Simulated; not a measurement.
# ScZn3: one candidate structure

Aim: relax ScZn3 from this start, Li3N type (P6/mmm, No. 191), and see where it ends.

Method: DFT PBE, scalar-relativistic, plane waves, PAW.

### Step 1. Starting point

Symmetry: P6/mmm, No. 191, hexagonal system. The conventional cell has a = 4.166 Å, b = 4.166 Å, c = 4.397 Å, α = 90.00°, β = 90.00°, γ = 120.00°. Sc (site symmetry 6/mmm) is surrounded by 8 Zn at 2.20 to 2.41 Å. Around Zn (site symmetry 6/mmm) lie 2 Sc at 2.20 Å. Zn (site symmetry -6m2) is surrounded by 3 Sc at 2.41 Å and 3 Zn at 2.41 Å.

Structure file:

```
Sc Zn
1.0
     4.16647    0.00000    0.00000
    -2.08323    3.60827    0.00000
     0.00000    0.00000    4.39728
Sc Zn
1 3
Direct
  0.00000 0.00000 0.00000
  0.00000 0.00000 0.50000
  0.33333 0.66667 0.00000
  0.66667 0.33333 0.00000
```

### Step 2. A first look at the start

Contents of input.yaml:

```yaml
crystal:
  lattice:
    - [4.1664695396, 0.0, 0.0]
    - [-2.0832347698, 3.6082684655, 0.0]
    - [0.0, 0.0, 4.3972762401]
  atoms:
    - { symbol: Sc, position: [0.0, 0.0, 0.0] }
    - { symbol: Zn, position: [0.0, 0.0, 0.5] }
    - { symbol: Zn, position: [0.3333333333, 0.6666666667, 0.0] }
    - { symbol: Zn, position: [0.6666666667, 0.3333333333, 0.0] }
basis:
  ecutwfc: 420
kpoints:
  mp_grid: { grid: [6, 6, 4] }
hamiltonian:
  xc: pbe
scf:
  occupations: { method: gaussian, width: 0.1 }
  lower_state_search: "off"
output:
  forces: true
  stress: true
  eigenvalues: true
```

Run with:

```console
$ dft run input.yaml --threads 1 --pin off --max-ram 2560MiB --backend cpu --events-out ev --progress --plain --runs-dir out
```

Standard output, shortened:

```text
Warning: RAYON_NUM_THREADS=1 ignored (pool sized by the plan → 1); use --threads N
[...]
Pseudopotentials: kind: paw
Pseudopotential: Sc, paw, valence charge 11, recommended cutoff 420 eV (normal), Sc.paw
Pseudopotential: Zn, paw, valence charge 12, recommended cutoff 420 eV (normal), Zn.paw
Functional definition: PBE
[...]
Crystal: 4 atoms, lattice volume = 66.108 Å³
Basis set: ecut = 420 eV, 1269 PW (Γ), exchange–correlation on 60×60×60 points (8 copies of the dense FFT grid, shifted against one another)
Bands: 29, of which v1, the nominal top of the filled ones, is band 24 counted from 1 (23 counted from 0)
Symmetry: 24 space group operations
Space group: P6/mmm (ITA 191), of the structure as read, at distance tolerance 4.0e-5 Å
[...]
SCF converged after 10 iterations
Free energy (F): -12087.768800 eV
[...]
E sigma→0 (E₀):  -12087.756247 eV
Entropy (-TS):   -0.025105 eV (-6.276 meV/atom)
Fermi energy:    10.368284 eV
[...]
--- Forces (eV/Å), atoms counted from 1 ---
  atom   1  Sc     0.00000000     0.00000000     0.00000000
  atom   2  Zn     0.00000000     0.00000000     0.00000000
  atom   3  Zn     0.00000000    -0.00000000     0.00000000
  atom   4  Zn    -0.00000000     0.00000000     0.00000000
[...]
--- Stress (GPa, compression-positive) ---
       39.631638       0.000000       0.000000
        0.000000      39.631638       0.000000
        0.000000       0.000000      44.248785
  P = ⅓ Tr σ = 41.1707 GPa (411.707 kbar)
--- Band table (eV; the first three rows and the last of 21) ---
[... band rows left out ...]
[...]
```

Wall time 3.8 s (1 thread of Arm Neoverse V1, shared host); peak memory 0.34 GiB.

The probe gives pressure 41.2 GPa, largest force 0.00 eV/Å, gap on this mesh none (metal). With stress or forces this large, a rough relaxation on a coarse mesh goes ahead of the careful one.

### Step 3. Rough relaxation on the coarse mesh

Changes to input.yaml since step 2:

```diff
@@ -23 +23,6 @@
   eigenvalues: true
+relax:
+  adjacent_minimum: "off"
+  f_tol: 0.04
+  max_steps: 70
+  cell: { stress_tol: 0.4 }
```

Run with:

```console
$ dft run input.yaml --threads 1 --pin off --max-ram 2560MiB --backend cpu --events-out ev --progress --plain --runs-dir out
```

Standard output:

```text
Warning: RAYON_NUM_THREADS=1 ignored (pool sized by the plan → 1); use --threads N
Engine: dft, aarch64-unknown-linux-gnu
[... 4 set-up lines as earlier in the session ...]
  parameter kappa = 0.804
  parameter beta = 0.06672455060314922
  exchange = pbe_x(kappa = kappa, mu = beta*pi^2/3)
  correlation = pbe_c(beta = beta)
Crystal: 4 atoms, lattice volume = 66.108 Å³
Basis set: ecut = 420 eV, 1269 PW (Γ), exchange–correlation on 60×60×60 points (8 copies of the dense FFT grid, shifted against one another)
Bands: 29, of which v1, the nominal top of the filled ones, is band 24 counted from 1 (23 counted from 0)
[... 2 set-up lines as earlier in the session ...]
k-points: 21 of 144
Non-local potential: Sc, projectors of the file, l = 0: 3, l = 1: 2, l = 2: 3, l = 3: 1
Non-local potential: Zn, projectors of the file, l = 0: 2, l = 1: 2, l = 2: 3, l = 3: 1
PAW form: soft (Blöchl's): semilocal exchange-correlation on the pseudo side does not see the compensation charge
PAW one-centre angular grid: Sc, 590 points (default); XC on 64 Gauss nodes
PAW one-centre angular grid: Zn, 590 points (default); XC on 64 Gauss nodes
Initial density: superposition of atomic densities (neutral atoms: chi_scale 0, normalization atom), corrected by the library's trained network
Initial wavefunctions: pseudopotential atomic-orbital guess
Functional: x = pbe(κ = 0.804, μ = 0.2195149727645171), c = pbe(β = 0.06672455060314922)
SCF iter   1: F=—  HF=-12087.783725 eV  |F-HF|=—  |Δ(HF+E_count)|=         —  Δρ=8.86e-3  dr2=5.31e-2  ethr=1.77e-3  ⟨swp⟩=5.7  Hψ=2770  notcnv=0
preconditioner: auto → LDOS  [metal: Δε(μ)=0.025 eV  Ē_g=11.907 eV  σ=0.100 eV  W_gap=0.14  n_scr=20 (ndim 8)  ℏωp=30.6 eV  f_vac=0.015  D(μ)=4.97/eV (n_scr^D=58)  β→1.0]
SCF iter   2: F=—  HF=-12087.780761 eV  |F-HF|=—  |Δ(HF+E_count)|=   2.96e-3  Δρ=9.20e-3  dr2=4.12e-2  ethr=1.13e-4  ⟨swp⟩=2.0  Hψ=1279  notcnv=0  defer=22
SCF iter   3: F=—  HF=-12087.774795 eV  |F-HF|=—  |Δ(HF+E_count)|=   5.97e-3  Δρ=5.98e-3  dr2=1.43e-2  ethr=8.76e-5  ⟨swp⟩=2.0  Hψ=1086  notcnv=0  defer=22
SCF iter   4: F=—  HF=-12087.769479 eV  |F-HF|=—  |Δ(HF+E_count)|=   5.32e-3  Δρ=1.87e-3  dr2=2.95e-3  ethr=3.04e-5  ⟨swp⟩=2.0  Hψ=1095  notcnv=0  defer=3
SCF iter   5: F=—  HF=-12087.769062 eV  |F-HF|=—  |Δ(HF+E_count)|=   4.18e-4  Δρ=1.20e-3  dr2=9.35e-4  ethr=6.28e-6  ⟨swp⟩=2.0  Hψ=949  notcnv=0  defer=3
SCF iter   6: F=—  HF=-12087.768806 eV  |F-HF|=—  |Δ(HF+E_count)|=   2.55e-4  Δρ=4.38e-4  dr2=1.53e-4  ethr=1.99e-6  ⟨swp⟩=2.0  Hψ=963  notcnv=0  defer=3
SCF iter   7: F=—  HF=-12087.768773 eV  |F-HF|=—  |Δ(HF+E_count)|=   3.36e-5  Δρ=1.67e-4  dr2=2.06e-5  ethr=3.26e-7  ⟨swp⟩=2.0  Hψ=950  notcnv=0  defer=3
SCF iter   8: F=—  HF=-12087.768800 eV  |F-HF|=—  |Δ(HF+E_count)|=   2.69e-5  Δρ=4.23e-5  dr2=1.78e-6  ethr=4.39e-8  ⟨swp⟩=2.0  Hψ=794  notcnv=0  defer=3
SCF iter   9: F=—  HF=-12087.768800 eV  |F-HF|=—  |Δ(HF+E_count)|=   2.05e-8  Δρ=1.50e-5  dr2=2.18e-7  ethr=3.79e-9  ⟨swp⟩=2.0  Hψ=1042  notcnv=0  defer=3
SCF iter  10: F=-12087.768800 eV  HF=-12087.768800 eV  |F-HF|=3.03e-8  |Δ(HF+E_count)|=   3.81e-8  Δρ=6.30e-6  dr2=3.03e-8  ethr=2.13e-10  ⟨swp⟩=8.0  Hψ=2464  notcnv=0
SCF 1 converged in 10 iterations: F = -12087.768800 eV  dr2 = 3.03e-8
relax step   1: F+E_penalty+E_count = -12087.76879970 eV  Δ(F+E_penalty+E_count) = +0.000e0 eV  max|allowed force component| = 6.708e-17 eV/Å  Δτ_max = 0.0000 Å  P = +41.171 GPa  Ω = 66.108 Å³  (10 SCF iters, dr2 threshold 1.00e-7 eV, accepted)
Crystal: 4 atoms, lattice volume = 74.637 Å³
Basis set: ecut = 420 eV, 1461 PW (Γ), exchange–correlation on 60×60×60 points (8 copies of the dense FFT grid, shifted against one another)
Initial density: handed on by an earlier stage of this run
Initial wavefunctions: those handed on with the density
iter 1 solved again at ethr=8.45e-4 eV; its pass at ethr=3.10e-3 eV (dr2=3.97e-1 eV) is discarded
SCF iter   1: F=—  HF=-12089.582095 eV  |F-HF|=—  |Δ(HF+E_count)|=         —  Δρ=1.93e-2  dr2=3.99e-1  ethr=8.45e-4  ⟨swp⟩=1.0  Hψ=3513  notcnv=0
preconditioner: auto → LDOS  [insulator: Δε(μ)=0.145 eV  Ē_g=11.811 eV  σ=0.100 eV  W_gap=0.65  n_scr=20 (ndim 8)  ℏωp=28.8 eV  f_vac=0.042  D(μ)=2.53/eV (n_scr^D=20)  ε∞_Penn≈7.0  β→1.0]
SCF iter   2: F=—  HF=-12089.581436 eV  |F-HF|=—  |Δ(HF+E_count)|=   6.60e-4  Δρ=2.58e-2  dr2=2.69e-1  ethr=8.45e-4  ⟨swp⟩=3.2  Hψ=1246  notcnv=0
SCF iter   3: F=—  HF=-12089.481453 eV  |F-HF|=—  |Δ(HF+E_count)|=   1.00e-1  Δρ=5.39e-3  dr2=2.87e-2  ethr=5.72e-4  ⟨swp⟩=2.0  Hψ=1284  notcnv=0  defer=18
SCF iter   4: F=—  HF=-12089.477017 eV  |F-HF|=—  |Δ(HF+E_count)|=   4.44e-3  Δρ=2.01e-3  dr2=3.00e-3  ethr=6.11e-5  ⟨swp⟩=3.0  Hψ=1035  notcnv=0  defer=18
SCF iter   5: F=—  HF=-12089.477343 eV  |F-HF|=—  |Δ(HF+E_count)|=   3.26e-4  Δρ=1.38e-3  dr2=8.71e-4  ethr=6.39e-6  ⟨swp⟩=2.0  Hψ=1063  notcnv=0  defer=18
SCF iter   6: F=—  HF=-12089.476986 eV  |F-HF|=—  |Δ(HF+E_count)|=   3.57e-4  Δρ=3.30e-4  dr2=6.34e-5  ethr=1.85e-6  ⟨swp⟩=2.0  Hψ=958  notcnv=0  defer=18
SCF iter   7: F=—  HF=-12089.477057 eV  |F-HF|=—  |Δ(HF+E_count)|=   7.12e-5  Δρ=9.18e-5  dr2=7.21e-6  ethr=1.35e-7  ⟨swp⟩=2.0  Hψ=993  notcnv=0  defer=18
SCF iter   8: F=—  HF=-12089.477056 eV  |F-HF|=—  |Δ(HF+E_count)|=   9.52e-7  Δρ=3.10e-5  dr2=7.08e-7  ethr=1.53e-8  ⟨swp⟩=2.0  Hψ=1065  notcnv=0  defer=18
SCF iter   9: F=-12089.477056 eV  HF=-12089.477056 eV  |F-HF|=4.99e-8  |Δ(HF+E_count)|=   2.40e-7  Δρ=8.24e-6  dr2=5.77e-8  ethr=8.51e-10  ⟨swp⟩=9.1  Hψ=2806  notcnv=0
SCF 2 converged in 9 iterations: F = -12089.477056 eV  dr2 = 5.77e-8
relax step   2: F+E_penalty+E_count = -12089.47705621 eV  Δ(F+E_penalty+E_count) = -1.708e0 eV  max|allowed force component| = 3.238e-17 eV/Å  Δτ_max = 0.0000 Å  P = +23.885 GPa  Ω = 74.637 Å³  energy of the carried Pulay correction = -4.601e-3 eV  (9 SCF iters, dr2 threshold 4.00e-7 eV, accepted)
Crystal: 4 atoms, lattice volume = 82.731 Å³
Basis set: ecut = 420 eV, 1595 PW (Γ), exchange–correlation on 60×60×60 points (8 copies of the dense FFT grid, shifted against one another)
iter 1 solved again at ethr=5.05e-4 eV; its pass at ethr=3.10e-3 eV (dr2=2.38e-1 eV) is discarded
SCF iter   1: F=—  HF=-12090.500117 eV  |F-HF|=—  |Δ(HF+E_count)|=         —  Δρ=1.41e-2  dr2=2.42e-1  ethr=5.05e-4  ⟨swp⟩=1.0  Hψ=3537  notcnv=0
preconditioner: auto → LDOS  [metal: Δε(μ)=0.071 eV  Ē_g=11.429 eV  σ=0.100 eV  W_gap=0.38  n_scr=20 (ndim 8)  ℏωp=27.4 eV  f_vac=0.065  D(μ)=3.11/eV (n_scr^D=22)  β→1.0]
SCF iter   2: F=—  HF=-12090.496567 eV  |F-HF|=—  |Δ(HF+E_count)|=   3.55e-3  Δρ=1.81e-2  dr2=1.52e-1  ethr=5.05e-4  ⟨swp⟩=3.3  Hψ=1236  notcnv=0
SCF iter   3: F=—  HF=-12090.441480 eV  |F-HF|=—  |Δ(HF+E_count)|=   5.51e-2  Δρ=3.81e-3  dr2=2.24e-2  ethr=3.23e-4  ⟨swp⟩=2.0  Hψ=1279  notcnv=0  defer=13
SCF iter   4: F=—  HF=-12090.438159 eV  |F-HF|=—  |Δ(HF+E_count)|=   3.32e-3  Δρ=1.73e-3  dr2=3.27e-3  ethr=4.76e-5  ⟨swp⟩=2.0  Hψ=649  notcnv=0  defer=13
SCF iter   5: F=—  HF=-12090.438299 eV  |F-HF|=—  |Δ(HF+E_count)|=   1.40e-4  Δρ=1.32e-3  dr2=8.80e-4  ethr=6.95e-6  ⟨swp⟩=2.0  Hψ=1065  notcnv=0  defer=13
SCF iter   6: F=—  HF=-12090.437891 eV  |F-HF|=—  |Δ(HF+E_count)|=   4.08e-4  Δρ=2.68e-4  dr2=4.66e-5  ethr=1.87e-6  ⟨swp⟩=2.0  Hψ=967  notcnv=0  defer=13
SCF iter   7: F=—  HF=-12090.437953 eV  |F-HF|=—  |Δ(HF+E_count)|=   6.13e-5  Δρ=1.19e-4  dr2=1.61e-5  ethr=9.91e-8  ⟨swp⟩=2.6  Hψ=1091  notcnv=0  defer=14
SCF iter   8: F=—  HF=-12090.437948 eV  |F-HF|=—  |Δ(HF+E_count)|=   4.25e-6  Δρ=3.35e-5  dr2=8.95e-7  ethr=3.43e-8  ⟨swp⟩=2.4  Hψ=1074  notcnv=0  defer=14
SCF iter   9: F=-12090.437949 eV  HF=-12090.437949 eV  |F-HF|=9.56e-8  |Δ(HF+E_count)|=   2.96e-7  Δρ=7.18e-6  dr2=8.49e-8  ethr=8.51e-10  ⟨swp⟩=9.0  Hψ=2814  notcnv=0
SCF 3 converged in 9 iterations: F = -12090.437949 eV  dr2 = 8.49e-8
relax step   3: F+E_penalty+E_count = -12090.43794860 eV  Δ(F+E_penalty+E_count) = -9.609e-1 eV  max|allowed force component| = 7.864e-17 eV/Å  Δτ_max = 0.0000 Å  P = +13.656 GPa  Ω = 82.731 Å³  energy of the carried Pulay correction = -8.452e-3 eV  (9 SCF iters, dr2 threshold 4.00e-7 eV, accepted)
[... from here on, the SCF cycles and remarks between the steps are left out ...]
relax step   4: F+E_penalty+E_count = -12090.96913615 eV  Δ(F+E_penalty+E_count) = -5.312e-1 eV  max|allowed force component| = 1.527e-16 eV/Å  Δτ_max = 0.0000 Å  P = +6.499 GPa  Ω = 90.852 Å³  energy of the carried Pulay correction = -1.190e-2 eV  (9 SCF iters, dr2 threshold 4.00e-7 eV, accepted)
relax step   5: F+E_penalty+E_count = -12091.16596228 eV  Δ(F+E_penalty+E_count) = -1.968e-1 eV  max|allowed force component| = 7.633e-17 eV/Å  Δτ_max = 0.0000 Å  P = +0.957 GPa  Ω = 98.525 Å³  energy of the carried Pulay correction = -1.482e-2 eV  (8 SCF iters, dr2 threshold 4.00e-7 eV, accepted)
relax step   6: F+E_penalty+E_count = -12091.17229521 eV  Δ(F+E_penalty+E_count) = -6.333e-3 eV  max|allowed force component| = 1.018e-16 eV/Å  Δτ_max = 0.0000 Å  P = -0.131 GPa  Ω = 100.079 Å³  energy of the carried Pulay correction = -1.536e-2 eV  (7 SCF iters, dr2 threshold 4.00e-7 eV, accepted)
relax step   7: F+E_penalty+E_count = -12091.33887498 eV  Δ(F+E_penalty+E_count) = -1.666e-1 eV  max|allowed force component| = 8.674e-17 eV/Å  Δτ_max = 0.0000 Å  P = +2.695 GPa  Ω = 100.079 Å³  stress off target by 4.70e0 GPa  SCF on the basis re-selected at this cell (its energy is not comparable with the rows above)  (10 SCF iters)
relax step   8: F+E_penalty+E_count = -12091.40465632 eV  Δ(F+E_penalty+E_count) = -6.578e-2 eV  max|allowed force component| = 7.286e-17 eV/Å  Δτ_max = 0.0000 Å  P = +1.394 GPa  Ω = 103.821 Å³  energy of the carried Pulay correction = -9.837e-4 eV  (8 SCF iters, dr2 threshold 4.00e-7 eV, accepted)
relax step   9: F+E_penalty+E_count = -12091.44047472 eV  Δ(F+E_penalty+E_count) = -3.582e-2 eV  max|allowed force component| = 4.048e-17 eV/Å  Δτ_max = 0.0000 Å  P = +0.128 GPa  Ω = 108.548 Å³  energy of the carried Pulay correction = -2.481e-3 eV  (8 SCF iters, dr2 threshold 4.00e-7 eV, accepted)
relax step  10: F+E_penalty+E_count = -12091.44207275 eV  Δ(F+E_penalty+E_count) = -1.598e-3 eV  max|allowed force component| = 1.469e-16 eV/Å  Δτ_max = 0.0000 Å  P = -0.021 GPa  Ω = 109.391 Å³  energy of the carried Pulay correction = -2.778e-3 eV  (6 SCF iters, dr2 threshold 4.00e-7 eV, accepted)
Basis set: ecut = 420 eV, 2149 PW (Γ), exchange–correlation on 64×64×80 points (8 copies of the dense FFT grid, shifted against one another)
iter 1 solved again at ethr=5.04e-7 eV; its pass at ethr=3.10e-3 eV (dr2=2.37e-4 eV) is discarded
SCF iter   1: F=—  HF=-12091.424303 eV  |F-HF|=—  |Δ(HF+E_count)|=         —  Δρ=7.69e-4  dr2=1.08e-4  ethr=5.04e-7  ⟨swp⟩=2.7  Hψ=3951  notcnv=0
preconditioner: auto → LDOS  [metal: Δε(μ)=0.042 eV  Ē_g=7.570 eV  σ=0.100 eV  W_gap=0.23  n_scr=22 (ndim 8)  ℏωp=22.2 eV  f_vac=0.123  D(μ)=4.72/eV (n_scr^D=40)  β→1.0]
SCF iter   2: F=—  HF=-12091.444509 eV  |F-HF|=—  |Δ(HF+E_count)|=   2.02e-2  Δρ=9.48e-5  dr2=3.36e-5  ethr=2.29e-7  ⟨swp⟩=2.9  Hψ=1000  notcnv=0
SCF iter   3: F=—  HF=-12091.444464 eV  |F-HF|=—  |Δ(HF+E_count)|=   4.49e-5  Δρ=6.87e-5  dr2=1.21e-5  ethr=7.15e-8  ⟨swp⟩=2.0  Hψ=1003  notcnv=0
SCF iter   4: F=—  HF=-12091.444477 eV  |F-HF|=—  |Δ(HF+E_count)|=   1.31e-5  Δρ=6.49e-5  dr2=7.27e-6  ethr=2.57e-8  ⟨swp⟩=2.0  Hψ=962  notcnv=0
SCF iter   5: F=—  HF=-12091.444493 eV  |F-HF|=—  |Δ(HF+E_count)|=   1.65e-5  Δρ=1.30e-5  dr2=2.07e-7  ethr=1.55e-8  ⟨swp⟩=2.0  Hψ=1022  notcnv=0
SCF iter   6: F=—  HF=-12091.444495 eV  |F-HF|=—  |Δ(HF+E_count)|=   1.55e-6  Δρ=1.17e-5  dr2=1.81e-7  ethr=4.40e-10  ⟨swp⟩=2.0  Hψ=1023  notcnv=0
SCF iter   7: F=—  HF=-12091.444495 eV  |F-HF|=—  |Δ(HF+E_count)|=   1.74e-9  Δρ=6.31e-6  dr2=7.27e-8  ethr=3.85e-10  ⟨swp⟩=2.0  Hψ=877  notcnv=0
SCF iter   8: F=—  HF=-12091.444495 eV  |F-HF|=—  |Δ(HF+E_count)|=   3.81e-8  Δρ=2.17e-6  dr2=9.06e-9  ethr=1.55e-10  ⟨swp⟩=2.0  Hψ=888  notcnv=0
SCF iter   9: F=-12091.444495 eV  HF=-12091.444495 eV  |F-HF|=1.82e-10  |Δ(HF+E_count)|=   4.11e-8  Δρ=6.81e-7  dr2=2.34e-9  ethr=5.45e-12  ⟨swp⟩=4.3  Hψ=2106  notcnv=0
SCF 11 converged in 9 iterations: F = -12091.444495 eV  dr2 = 2.34e-9
relax step  11: F+E_penalty+E_count = -12091.44449480 eV  Δ(F+E_penalty+E_count) = -2.422e-3 eV  max|allowed force component| = 1.573e-16 eV/Å  Δτ_max = 0.0000 Å  P = -0.035 GPa  Ω = 109.391 Å³  stress off target by 1.11e-1 GPa  SCF on the basis re-selected at this cell (its energy is not comparable with the rows above)  (9 SCF iters)
basis re-selected at this cell: Δ(F+E_penalty+E_count) = -2.422e-3 eV, ΔP = -0.014 GPa vs the last step (what re-selecting the basis moved, of the pressure what is left beyond the Pulay correction that the steps carried, after the strain that the cell walked since its last selection, with what the two solves' SCF thresholds leave and, on support functions, any second-order correction that the steps lacked; it is no measure of the basis error at this ecutwfc). The dense FFT grid was sized anew with the basis: this SCF ran on 32×32×40 points, the steps before it on 32×32×36, so part of this shift can come from that change (see relax.cell in the input reference). This SCF's stress stands 1.11e-1 GPa from its target on what of the cell is left free (relax.cell.stress_tol is 4.00e-1 GPa) and its largest allowed force component is 1.57e-16 eV/Å (relax.f_tol is 4.00e-2 eV/Å): within both
SCF converged after 9 iterations
Free energy (F): -12091.444495 eV
Harris-Foulkes:  -12091.444495 eV  (|F-HF|=1.82e-10)
Internal energy: -12091.421157 eV  (E = F + TS)
E sigma→0 (E₀):  -12091.432826 eV
Entropy (-TS):   -0.023338 eV (-5.835 meV/atom)
Fermi energy:    4.965463 eV
--- Per-component energies (eV) ---
  E_band       = -260.539374
  E_kinetic    = 651.287576
  E_local      = -7430.394938  (includes V_loc(G=0)·N_el)
  E_nonlocal   = 1912.845086
  E_hartree    = 3087.534601
  E_xc         = -514.456517
  E_vxc        = -282.376595  (∫ρ·V_xc dr)
  E_paw        = -6427.232837  (= ΣΔE_a)
  E_vpaw       = -1286.965604  (= ΣTr[D̂ρ^β])
  E_aug_tail   = -0.001065  (compensation charges beyond the density's cutoff)
  E_ewald      = -3371.003062
  E_smearing   = -0.023338  (= −TS)
  E_closure    = 0.000000  (closes the sum)
  Σ components = -12091.444495   (vs F -12091.444495, Δ=0.00e0)
--- Forces (eV/Å), atoms counted from 1 ---
  atom   1  Sc     0.00000000     0.00000000     0.00000000
  atom   2  Zn     0.00000000     0.00000000     0.00000000
  atom   3  Zn     0.00000000    -0.00000000     0.00000000
  atom   4  Zn     0.00000000     0.00000000     0.00000000
  max |Σ_I F_I| component: 3.70e-17 eV/Å
--- Stress (GPa, compression-positive) ---
       -0.108401       0.000000       0.000000
       -0.000000      -0.108401       0.000000
        0.000000       0.000000       0.111351
  P = ⅓ Tr σ = -0.0352 GPa (-0.352 kbar)
--- Band table (eV; the first three rows and the last of 21) ---
  k-point 0: bands = ["-44.5995", "-23.3394", "-23.2243", "-23.2243", "-2.4674", "-1.9996", "-1.9996", "-1.9357", "-1.9357", "-1.8995", "-1.8995", "-1.8111", "-1.7461", "-1.7461", "-1.6387", "-1.6150", "-1.6150", "-1.5783", "-1.5783", "-1.2161", "2.3132", "4.3625", "4.4076", "4.4076", "6.7628", "6.7628", "7.4579", "8.3491", "8.3619"]
  k-point 1: bands = ["-44.5995", "-23.3402", "-23.2243", "-23.2243", "-2.4461", "-1.9994", "-1.9994", "-1.9389", "-1.9389", "-1.9048", "-1.9048", "-1.7694", "-1.7257", "-1.7257", "-1.6377", "-1.6262", "-1.6262", "-1.5749", "-1.5749", "-1.0942", "1.7302", "4.4166", "4.4166", "4.8086", "6.5404", "6.5404", "7.5183", "8.2628", "8.8779"]
  k-point 2: bands = ["-44.5995", "-23.3410", "-23.2243", "-23.2243", "-2.4276", "-1.9992", "-1.9992", "-1.9421", "-1.9421", "-1.9094", "-1.9094", "-1.7297", "-1.6994", "-1.6994", "-1.6441", "-1.6441", "-1.6367", "-1.5717", "-1.5717", "-0.9239", "1.2203", "4.4257", "4.4257", "5.1786", "6.3748", "6.3748", "7.5836", "7.9051", "9.5652"]
  k-point 20: bands = ["-44.5991", "-23.3405", "-23.2293", "-23.2293", "-2.3296", "-2.1895", "-2.1895", "-2.0210", "-1.8442", "-1.8442", "-1.7168", "-1.7051", "-1.7051", "-1.6663", "-1.6663", "-1.6325", "-1.5708", "-1.5708", "-1.5355", "1.4843", "1.4843", "2.6001", "3.0838", "4.7821", "4.7821", "5.4525", "6.7425", "6.7425", "8.3336"]
--- Relaxed structure (9 steps of the walk, 9 accepted, 2 SCFs on fresh bases) ---
  F+E_penalty+E_count = -12091.44449480 eV   max|allowed force component| = 1.573e-16 eV/Å   (the final SCF, on the basis selected at the relaxed cell)
  cell:  # Å, volume = 109.3908 Å³
    - [4.718887344940316, 0.0, 0.0]
    - [-2.359443672470158, 4.086676318315215, 0.0]
    - [0.0, 0.0, 5.672456115895283]
  atoms:
    - { symbol: Sc, position: [-2.8523218439337623e-35, -8.895910244446202e-36, 0.0] }
    - { symbol: Zn, position: [-3.1695881913670354e-34, -3.4694049953340195e-34, 0.49999999999999994] }
    - { symbol: Zn, position: [0.3333333333333333, 0.6666666666666667, 0.0] }
    - { symbol: Zn, position: [0.6666666666666667, 0.3333333333333333, 0.0] }
```

It took 52 s on 1 thread of Arm Neoverse V1, shared host; peak memory 0.4 GiB.

Step by step:

```csv
step,energy from step 1 (eV/cell),largest force component (eV/Å),pressure (GPa),volume (Å³)
1,0.0000,0.0000,41.17,66.11
2,-1.7083,0.0000,23.88,74.64
3,-2.6691,0.0000,13.66,82.73
4,-3.2003,0.0000,6.50,90.85
5,-3.3972,0.0000,0.96,98.52
6,-3.4035,0.0000,-0.13,100.08
7,-3.5701,0.0000,2.69,100.08
8,-3.6359,0.0000,1.39,103.82
9,-3.6717,0.0000,0.13,108.55
10,-3.6733,0.0000,-0.02,109.39
11,-3.6757,0.0000,-0.04,109.39
```

Step 1 is the start. Steps 7, 11 each repeat the geometry before them on a plane-wave basis chosen anew, so the energy can jump there without any move.

|  | before | after | change |
| --- | --- | --- | --- |
| a (Å) | 4.166 | 4.719 | +13.3 % |
| b (Å) | 4.166 | 4.719 | +13.3 % |
| c (Å) | 4.397 | 5.672 | +29.0 % |
| volume (Å³/atom) | 16.53 | 27.35 | +65.5 % |
| shortest distance (Å) | 2.199 | 2.724 | +23.9 % |
| space group (0.01 Å) | P6/mmm | P6/mmm | same |

Forces and stress were held to the start's 24 operations: a distortion of lower symmetry was not tested.

(Continued in part 2 of 2.)
